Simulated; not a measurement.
What does this script print? It uses the program's Python interface.

Input file `c4h3f3.xyz`:
```text
10

F    -1.88000   -1.60500    0.14180
C    -0.83410   -0.78620    0.09580
C     0.41000   -0.98140    0.46820
C     0.96790    0.40380    0.05740
C    -0.56800    0.63710   -0.40790
F    -1.19240    1.67840    0.25400
F    -0.68830    0.90590   -1.71020
H     0.99840   -1.80800    0.92510
H     1.23990    1.07130    0.90690
H     1.62970    0.43280   -0.72820
```

The script, `run_energy.py`:
```python
'''Electronic structure of the C4H3F3 molecule.'''

from pathlib import Path

import dft as az
import numpy as np


def main() -> None:
    mol = az.Crystal.molecule_from_extxyz('c4h3f3.xyz')

    base = (
        mol.calculation()
        .basis(gaussian='def2-SVP')
        .functional('pbe0')
        .forces()
        .orbitals()
    )
    outcome = base.run(threads=1, backend='cpu', runs_dir='out')
    rep = outcome.report

    print(f'E = {rep["free_energy_ev"]:.6f} eV = {rep["free_energy_ev"] / 27.211386246:.7f} Ha')
    print('converged:', rep['converged'], ' doubts:', rep['published_state_doubts'] or 'none')

    symbols = [site.symbol for site in mol.cartesian_sites]
    forces = np.array(rep['forces_ev_ang'])
    print('largest force', round(float(np.linalg.norm(forces, axis=1).max()), 4), 'eV/A, rms', round(float(np.sqrt((forces ** 2).mean())), 4))

    charges = rep['charge_distribution']
    print('dipole moment', round(4.803205 * float(np.linalg.norm(charges['dipole_moment_e_ang'])), 3), 'D')
    print('Mulliken:', [(s, round(q, 3)) for s, q in zip(symbols, charges['mulliken_charges_e'])])

    lines = Path(rep['orbitals_path']).read_text().splitlines()
    field_of = lambda key: [line.split('=')[1].strip() for line in lines if line.startswith(key)]
    orbitals = [(27.211386 * float(e), s, float(n)) for e, s, n in zip(field_of('Ene='), field_of('Spin='), field_of('Occup='))]
    homo = max(e for e, _, n in orbitals if n > 0.5)
    lumo = min(e for e, _, n in orbitals if n < 0.5)
    for e, spin, n in sorted(orbitals):
        if homo - 15 < e < lumo + 5:
            print(f'{spin:6s} {e:10.3f} eV  occupation {n:.0f}')


if __name__ == '__main__':
    main()
```

`python run_energy.py` gives:
```text
E = -12323.442812 eV = -452.8781702 Ha
converged: True  doubts: none
largest force 5.1708 eV/A, rms 1.3218
dipole moment 2.449 D
Mulliken: [('F', -0.177), ('C', 0.3), ('C', -0.251), ('C', 0.1), ('C', 0.252), ('F', -0.233), ('F', -0.19), ('H', 0.065), ('H', 0.082), ('H', 0.053)]
Alpha     -19.398 eV  occupation 2
Alpha     -18.819 eV  occupation 2
Alpha     -16.552 eV  occupation 2
Alpha     -16.344 eV  occupation 2
Alpha     -15.723 eV  occupation 2
Alpha     -14.866 eV  occupation 2
Alpha     -13.736 eV  occupation 2
Alpha     -13.588 eV  occupation 2
Alpha     -13.090 eV  occupation 2
Alpha     -12.801 eV  occupation 2
Alpha     -11.931 eV  occupation 2
Alpha     -11.456 eV  occupation 2
Alpha     -11.334 eV  occupation 2
Alpha     -10.408 eV  occupation 2
Alpha      -9.271 eV  occupation 2
Alpha      -8.159 eV  occupation 2
Alpha      -0.247 eV  occupation 0
Alpha       2.125 eV  occupation 0
Alpha       2.646 eV  occupation 0
Alpha       3.315 eV  occupation 0
Alpha       3.412 eV  occupation 0
Alpha       3.896 eV  occupation 0
Alpha       4.286 eV  occupation 0
```

Caveats:
- These settings explore the input space; basis and method may be short of convergence.
- The geometry is a force-field or estimated start, not a minimum of this method, and the basis set is short of its limit.
- Alpha marks a spatial orbital of a restricted run, filled by both spins.
- Levels such as HOMO and LUMO are orbital energies: with these approximate functionals they aren't the ionisation energy and electron affinity, and their gap isn't the fundamental gap.
- Run time: 5.7 s on 1 thread of Arm Neoverse V2, with other jobs on the host, peak memory 0.31 GiB.

(Lines on the test bed's own set-up are left out of the output.)
